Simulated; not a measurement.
# Ionisation of Ra²⁺: one atom, several choices of relativity

An exercise on one series of results from a longer session: the logs are not shown, and one member is left open.

Program: a radial shooting solver on a logarithmic mesh, Libxc functionals. Level of theory: Kohn-Sham, PBE, spin-unpolarised, spherical densities. These are calculated values, not measurements, unless marked.

**The atom as given**

- element: radium (Z = 88)
- charge: +2
- electrons: 86
- configuration: [Rn]
- ion: Ra³⁺, [Hg] 6p5
- choices: non-relativistic; scalar-relativistic; Dirac, 2j+1 shares; Dirac, low j first; scalar-relativistic, finite nucleus; Dirac, 2j+1 shares, finite nucleus; Dirac, c × 5; Dirac, c × 10; Dirac, c × 1.5

The first run:

Input:

```text
Z 88
configuration [Rn]
relativity non-relativistic
functional pbe,pbe
spin unpolarised
nucleus point
```

Among the steps run: non-relativistic: Ra²⁺.

One of the session's tables, all rows but one given; the rest of the session is left out.

It belongs to the step «non-relativistic: Ra²⁺». From the orbitals of this run (lengths in bohr):

| level | <r> | outermost maximum (interpolated) | 90 % within | nodes |
| --- | --- | --- | --- | --- |
| 4p | 0.3885 | 0.365 | 0.560 | 2 |
| 4d | 0.3874 | 0.354 | 0.572 | 1 |
| 4f | 0.3806 | 0.304 | 0.592 | 0 |
| 5s | 0.8206 | 0.773 | 1.16 | 4 |
| 5p | ? | ? | ? | ? |
| 5d | 0.9844 | 0.878 | 1.44 | 2 |
| 6s | 1.872 | 1.71 | 2.66 | 5 |
| 6p | 2.116 | 1.89 | 3.04 | 4 |

**Question.** Estimate the row for 5p.

**Answer.** <r>: 0.8624; outermost maximum (interpolated): 0.801; 90 % within: 1.23; nodes: 3. In the column «<r>» it lies between 5s (0.8206) and 5d (0.9844).

Caveats from the session: Spin polarisation and multiplet splitting of open shells are left out at every level.

Timing: 18 timed runs behind this took 0.13 to 0.21 s of wall time each (median 0.19 s), on one thread (processor not recorded).
